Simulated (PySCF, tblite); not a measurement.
**C7H9B: geometry, infrared bands and NMR shifts**

Wanted: the infrared bands and NMR shifts of C7H9B (`BC[C@@H]1C=C[C@H]1C#C`), by calculation.

Programs: tblite 0.8.0 and PySCF 2.14.0, with density-fitted response routines of our own. Each step states its level of theory. These are calculated values for one molecule in the gas phase, unless marked as measured. Atoms are numbered from 0 throughout.

## Step 1: The starting structure

17 atoms, charge 0, multiplicity 1; geometry from: force field or distance geometry start.

Bonds of the start (Å): B0–C1 1.59, C1–C2 1.55, C2–C3 1.49, C3–C4 1.41, C4–C5 1.49, C5–C6 1.48, C6–C7 1.21, C5–C2 1.43, B0–H8 1.19, B0–H9 1.17, C1–H10 1.12, C1–H11 1.10, C2–H12 1.11, C3–H13 1.08, C4–H14 1.08, C5–H15 1.13, C7–H16 1.05.

## Step 2: Optimising the geometry with GFN2-xTB

What the job is given:

```
{"job": {"kind": "relax", "xc": "GFN2-xTB", "basis": "xTB"}, "charge": 0, "multiplicity": 1}
B     -2.031200     1.287000     0.781900
C     -1.669900    -0.169100     0.261400
C     -0.241700    -0.220000    -0.331000
C      0.137900    -1.600300    -0.738300
C      1.197400    -1.596300     0.185800
C      0.822500    -0.219600     0.626900
C      1.893500     0.754600     0.324700
C      2.770600     1.552400     0.087600
H     -3.097000     1.486800     1.260200
H     -1.268400     2.177000     0.703500
H     -1.763300    -0.888500     1.117500
H     -2.405700    -0.465600    -0.506200
H     -0.132700     0.487100    -1.182600
H     -0.236300    -2.329700    -1.448500
H      1.968000    -2.295000     0.457600
H      0.519100    -0.198500     1.711700
H      3.530300     2.249900    -0.128800
```

Run with:

```sh
> OMP_NUM_THREADS=1 python probes_run.py task.json out
```

The driver reads the jobs from task.json and runs them one after another.

Output:

```text
step      E/eV     max force
  0    -561.78079    4.820
  1    -562.20961    2.490
  2    -562.24411    3.521
  3    -562.29563    1.634
  4    -562.32667    0.711
  5    -562.33986    0.284
  6    -562.35181    0.219
  7    -562.35697    0.170
  8    -562.35939    0.106
  9    -562.36122    0.085
 10    -562.36261    0.094
 11    -562.36359    0.077
 12    -562.36437    0.077
 13    -562.36509    0.064
 14    -562.36578    0.060
 15    -562.36637    0.066
 16    -562.36689    0.060
 17    -562.36746    0.068
 18    -562.36815    0.069
 19    -562.36876    0.074
 20    -562.36916    0.066
 21    -562.36943    0.055
 22    -562.36971    0.046
 23    -562.37004    0.053
 24    -562.37032    0.049
 25    -562.37052    0.049
 26    -562.37068    0.039
 27    -562.37085    0.037
 28    -562.37103    0.037
 29    -562.37117    0.023
 30    -562.37128    0.024
 31    -562.37138    0.029
 32    -562.37148    0.028
 33    -562.37156    0.020
 34    -562.37161    0.020
 35    -562.37164    0.018
 36    -562.37168    0.016
 37    -562.37170    0.015
 38    -562.37172    0.011
 39    -562.37174    0.011
 40    -562.37176    0.013
 41    -562.37180    0.018
 42    -562.37185    0.023
 43    -562.37192    0.027
 44    -562.37199    0.025
 45    -562.37206    0.018
 46    -562.37212    0.021
 47    -562.37218    0.026
 48    -562.37223    0.025
 49    -562.37229    0.018
 50    -562.37233    0.019
 51    -562.37238    0.016
 52    -562.37242    0.021
 53    -562.37246    0.018
 54    -562.37250    0.017
 55    -562.37253    0.014
 56    -562.37256    0.013
 57    -562.37259    0.013
 58    -562.37261    0.012
 59    -562.37263    0.009
```

Relaxation path: (not every step is listed)

```csv
step,energy from step 0 (eV),largest force (eV/Å)
0,0.0000,4.8202
1,-0.4288,2.4899
2,-0.4633,3.5210
3,-0.5148,1.6344
4,-0.5459,0.7114
5,-0.5591,0.2837
6,-0.5710,0.2190
7,-0.5762,0.1703
8,-0.5786,0.1056
12,-0.5836,0.0769
16,-0.5861,0.0603
20,-0.5884,0.0664
24,-0.5895,0.0495
28,-0.5902,0.0371
32,-0.5907,0.0279
36,-0.5909,0.0162
40,-0.5910,0.0132
44,-0.5912,0.0246
48,-0.5914,0.0246
52,-0.5916,0.0207
54,-0.5917,0.0171
55,-0.5917,0.0144
56,-0.5918,0.0135
57,-0.5918,0.0131
58,-0.5918,0.0116
59,-0.5918,0.0088
```

Close pairs (by a distance rule), those that changed most:

```csv
bond,before (Å),after (Å),change (Å)
C2–C5,1.432,1.567,+0.136
C3–C4,1.406,1.327,-0.078
C5–C6,1.479,1.441,-0.038
C5–H15,1.127,1.094,-0.033
C1–H10,1.122,1.096,-0.026
C1–C2,1.547,1.525,-0.022
C4–C5,1.493,1.515,+0.021
C2–C3,1.488,1.509,+0.020
```

The end geometry stands in the next job.

## Step 3: Harmonic vibrations with GFN2-xTB

What the job is given:

```
{"job": {"kind": "ir", "xc": "GFN2-xTB", "basis": "xTB"}, "charge": 0, "multiplicity": 1}
B     -2.041436     1.296015     0.819647
C     -1.687805    -0.111315     0.222600
C     -0.297868    -0.260401    -0.387443
C      0.171264    -1.662688    -0.686630
C      1.191416    -1.622069     0.161774
C      0.897210    -0.210347     0.625364
C      1.919262     0.768854     0.356770
C      2.778648     1.564471     0.106547
H     -3.067649     1.436790     1.362906
H     -1.303444     2.196835     0.721973
H     -1.822108    -0.886646     0.985178
H     -2.430952    -0.355679    -0.545585
H     -0.169726     0.434710    -1.219973
H     -0.220929    -2.411349    -1.351554
H      1.976403    -2.301280     0.441251
H      0.573946    -0.135012     1.667374
H      3.526770     2.271142    -0.096831
```

Output:

```text
mode    cm-1     km/mol
  1      75.5      0.03
  2      80.8      0.06
  3     122.3      3.15
  4     148.1      0.30
  5     205.8      0.05
  6     235.5      1.81
  7     354.5      1.81
  8     378.2      0.16
  9     439.7      0.89
 10     534.2      3.62
 11     587.6      1.41
 12     650.1     17.58
 13     659.5     15.44
 14     729.8     12.19
 15     812.1      4.18
 16     824.6      0.53
 17     850.0    107.87
 18     861.1     85.61
 19     946.9     37.01
 20     961.7     10.31
 21     975.0     12.02
 22    1020.4      4.78
 23    1043.3      2.03
 24    1085.5      2.85
 25    1105.6      1.86
 26    1150.9      3.82
 27    1161.2      3.32
 28    1168.4      2.16
 29    1194.0     56.16
 30    1231.4      0.40
 31    1245.5     14.70
 32    1284.9      9.33
 33    1329.7     12.47
 34    1443.1     18.14
 35    1660.1      2.33
 36    2284.5     19.81
 37    2641.4     99.53
 38    2678.2    129.21
 39    2917.3     20.37
 40    2928.3     31.40
 41    2947.1     25.43
 42    2957.5     62.35
 43    3106.1     40.37
 44    3125.6     83.45
 45    3394.8      2.80
```

The strongest bands and the atoms that carry them (share of the mass-weighted mode):

```csv
cm⁻¹,km/mol,atoms
850,107.9,"H8 19 %, H9 18 %, B0 16 %"
861,85.6,"H13 16 %, C3 13 %, C5 11 %"
1194,56.2,"H8 38 %, H9 33 %, B0 18 %"
2641,99.5,"H8 61 %, H9 35 %"
2678,129.2,"H9 58 %, H8 31 %, B0 11 %"
2958,62.4,H12 85 %
3106,40.4,"H13 57 %, H14 36 %"
3126,83.5,"H14 56 %, H13 34 %"
```

## Step 4: Shielding tensors: PBE0/pcSseg-1

The job, as its differences from that of step 3:

```diff
@@ -1,2 +1,2 @@
-{"job": {"kind": "ir", "xc": "GFN2-xTB", "basis": "xTB"}, "charge": 0, "multiplicity": 1}
+{"job": {"kind": "nmr", "xc": "PBE0", "basis": "pcSseg-1"}, "charge": 0, "multiplicity": 1}
 B     -2.041436     1.296015     0.819647
```

With the program's defaults for keys left out, this is: GIAO PBE0/pcSseg-1 NMR shielding, non-relativistic, gas phase.

Output:

```text
coarse grid: 14272 points
cycle   1  E = -296.3419517333  dE =  1.118e+00  |g| = 4.349e-01  |ddm| = 3.888e+00
cycle   2  E = -296.3535035029  dE = -1.155e-02  |g| = 3.934e-01  |ddm| = 9.885e-01
cycle   3  E = -296.3937528608  dE = -4.025e-02  |g| = 4.929e-02  |ddm| = 4.517e-01
cycle   4  E = -296.3940453817  dE = -2.925e-04  |g| = 3.607e-02  |ddm| = 8.451e-02
cycle   5  E = -296.3943484282  dE = -3.030e-04  |g| = 1.113e-02  |ddm| = 3.744e-02
cycle   6  E = -296.3943759853  dE = -2.756e-05  |g| = 3.620e-03  |ddm| = 1.124e-02
cycle   7  E = -296.3943789313  dE = -2.946e-06  |g| = 1.300e-03  |ddm| = 3.557e-03
final grid: 138016 points
cycle   8  E = -296.4432171816  dE = -4.869e-05  |g| = 7.454e-03  |ddm| = 5.936e-02
cycle   9  E = -296.4432144305  dE =  2.751e-06  |g| = 8.380e-03  |ddm| = 1.776e-02
cycle  10  E = -296.4432322007  dE = -1.777e-05  |g| = 9.116e-04  |ddm| = 9.293e-03
cycle  11  E = -296.4432323928  dE = -1.921e-07  |g| = 2.812e-04  |ddm| = 1.037e-03
cycle  12  E = -296.4432324075  dE = -1.467e-08  |g| = 1.380e-04  |ddm| = 3.350e-04
cycle  13  E = -296.4432324121  dE = -4.558e-09  |g| = 3.842e-05  |ddm| = 1.448e-04
cycle  14  E = -296.4432324123  dE = -2.818e-10  |g| = 1.864e-05  |ddm| = 3.957e-05
converged SCF energy = -296.4432324123

GIAO shielding tensors (ppm)
atom      isotropic    diamagn.    paramagn.     s11        s22        s33       span
  0 B        7.306     190.933    -183.627    -72.369    -34.937    129.226    201.595
  1 C      145.431     249.027    -103.596    112.831    154.506    168.957     56.126
  2 C      133.207     243.899    -110.692    117.728    135.077    146.815     29.087
  3 C       32.753     253.943    -221.190    -75.771     26.741    147.288    223.058
  4 C       42.558     253.805    -211.247    -71.088     50.373    148.388    219.477
  5 C      145.474     245.524    -100.051    130.266    149.362    156.793     26.527
  6 C       98.196     259.578    -161.382     -4.255     -0.415    299.257    303.513
  7 C      108.689     257.465    -148.776     42.195     45.720    238.152    195.958
  8 H       23.552      28.681      -5.128     16.183     26.647     27.826     11.643
  9 H       23.422      29.049      -5.627     14.370     26.773     29.122     14.752
 10 H       30.008      29.741       0.267     25.768     29.658     34.598      8.830
 11 H       29.708      29.075       0.632     24.502     28.859     35.762     11.259
 12 H       28.547      30.680      -2.134     25.466     28.625     31.550      6.084
 13 H       25.139      31.787      -6.647     24.361     25.397     25.660      1.298
 14 H       25.405      31.217      -5.812     24.275     25.426     26.514      2.239
 15 H       29.035      29.141      -0.106     25.045     29.738     32.324      7.278
 16 H       29.910      34.116      -4.206     25.052     25.268     39.409     14.356
```

It took 60 s on 1 thread of Arm Neoverse N1, shared host; peak memory 0.82 GiB.

The references, computed at this level on geometries of the same kind, shield at (ppm): 1H TMS 31.72, 13C TMS 186.9, 11B BF3·OEt2 100.1. Their shielding less the atom's gives the shift. The references are single molecules in the gas phase. Atoms listed in one row are averaged.

```csv
atoms,environment,σ (ppm),δ (ppm),δ scaled to CDCl3
C3,alkene CH,32.8,154.2,148.6
C4,alkene CH,42.6,144.4,139.0
C6,alkyne carbon,98.2,88.7,84.7
C7,terminal alkyne carbon,108.7,78.2,74.4
C2,allylic sp3 CH,133.2,53.7,50.5
C1,sp3 CH2 bonded to B,145.4,41.5,38.6
C5,allylic sp3 CH,145.5,41.5,38.5
"H8, H9",hydrogen on a boron bonded to C,23.49,8.23,–
H13,hydrogen on an alkene CH,25.14,6.58,6.31
H14,hydrogen on an alkene CH,25.41,6.31,6.06
H12,hydrogen on an allylic sp3 CH,28.55,3.17,3.09
H15,hydrogen on an allylic sp3 CH,29.04,2.68,2.63
H11,hydrogen on an sp3 CH2 bonded to B,29.71,2.01,2.00
H16,hydrogen on a terminal alkyne carbon,29.91,1.81,1.81
H10,hydrogen on an sp3 CH2 bonded to B,30.01,1.71,1.72
B0,"boron bonded to C, 2 H",7.3,92.8,–
```

The scaled column applies a straight-line fit of computed shieldings to shifts measured in CDCl3 (root-mean-square error 0.16 ppm for H, 1.9 ppm for C).

The run also stored atomic charges by several schemes (e):

```csv
atoms,Mulliken,IAO,Hirshfeld,ESP fit
B0,0.20,0.08,0.17,0.48
C1,-0.37,-0.41,-0.14,-0.45
C2,-0.20,-0.08,-0.02,0.32
C3,-0.05,-0.15,-0.04,-0.37
C4,-0.03,-0.14,-0.04,-0.17
C5,-0.27,-0.13,-0.02,0.03
C6,0.36,-0.03,-0.04,-0.02
C7,-0.39,-0.26,-0.13,-0.46
```

Mayer bond orders: B0–C1 1.00, C1–C2 0.98, C2–C3 1.02, C3–C4 1.80, C4–C5 1.03, C5–C6 0.97, C6–C7 2.51, C5–C2 0.94.

Ring of atoms C2, C3, C4, C5: NICS(0) 0.0, NICS(1) -2.5, NICS(1)zz 0.5 ppm (means of both faces).

The fields below are evaluated on a grid from the run's orbitals.

Frontier orbitals at PBE0/pcSseg-1, with the share of their density that lies nearest to each atom:

```csv
orbital,energy (eV),lies on
HOMO,-7.35,"C3, C4, C7 about 20 % each; C6 15 %"
LUMO,-1.44,"B0 52 %; H8, H9 about 15 % each; H11 6 %"
```

ELF in a plane through or near 6 of the atoms.

Ten even steps from ' ' (0.00) to '@' (1.00):
```
                                                        
                                                        
                                                        
                              --**++::                  
        --%%##--::::::      --@@@@@@##..                
      ..%%@@@@%%****++--    **@@@@@@@@==--++**..        
        **@@@@----%%##++..  --@@@@@@%%++%%@@@@**        
        ..****..--%%##**::    ::##++==..@@@@@@##        
        ..++##%%%%::::##--::..  ++%%##++==++++::        
          --++******####**%%++****--****::              
          ..::::::::--==##%%--%%****::**--              
                  ..====::==++****++####++::            
                ::++**####==##--  ..----::              
              ..--++**%%##--++==                        
                ..::::::==**##==                        
                        ..++##==                        
                          ::--..                        
                                                        
                                                        
                                                        
```
The map spans 12.2 Å across and 10.6 Å up, centred on the molecule. Atoms in the plane (x, y in Å): B0 (2.1, 1.3), C1 (1.7, -0.2), C3 (-0.3, -1.8), C6 (-1.9, 0.9), C7 (-2.7, 1.6), H9 (1.4, 2.2).

On the surface of density 0.002 e/bohr³ the electrostatic potential runs from -0.95 V near C7 to 1.49 V near B0.

## Step 5: What came out

| quantity | value |
| --- | --- |
| strongest single infrared mode (GFN2-xTB) | 2678 cm⁻¹, 129 km/mol |
| zero-point energy (GFN2-xTB) | 82.3 kcal/mol |
| 13C shifts against TMS (PBE0/pcSseg-1) | 154.2, 144.4, 88.7, 78.2, 53.7, 41.5, 41.5 ppm |
| 1H shifts against TMS (PBE0/pcSseg-1, means over atoms taken as alike) | 8.23, 6.58, 6.31, 3.17, 2.68, 2.01, 1.81, 1.71 ppm |
| 11B shifts against BF3·OEt2 (PBE0/pcSseg-1) | 92.8 ppm |
| surface potential, least and greatest | -0.95 V and 1.49 V |

**Reading.** Relaxing lowered the energy by 0.592 eV in 59 steps; the close pair that moved most is C2–C5, from 1.432 to 1.567 Å. All 45 modes are real, so the xTB geometry is a minimum. The strongest single mode, at 2678 cm⁻¹, moves mainly H9 and H8. GFN2-xTB is a fitted tight-binding method: band positions and strengths are rough. Its intensities can rank the bands wrongly. At PBE0/pcSseg-1: The largest span, 304 ppm, is at C6, where the paramagnetic term is -161 ppm. At PBE0/pcSseg-1, counted by nearest atom on the grid, the HOMO lies on C3, C4, C7 about 20 % each; C6 15 %, the LUMO on B0 52 %; H8, H9 about 15 % each.
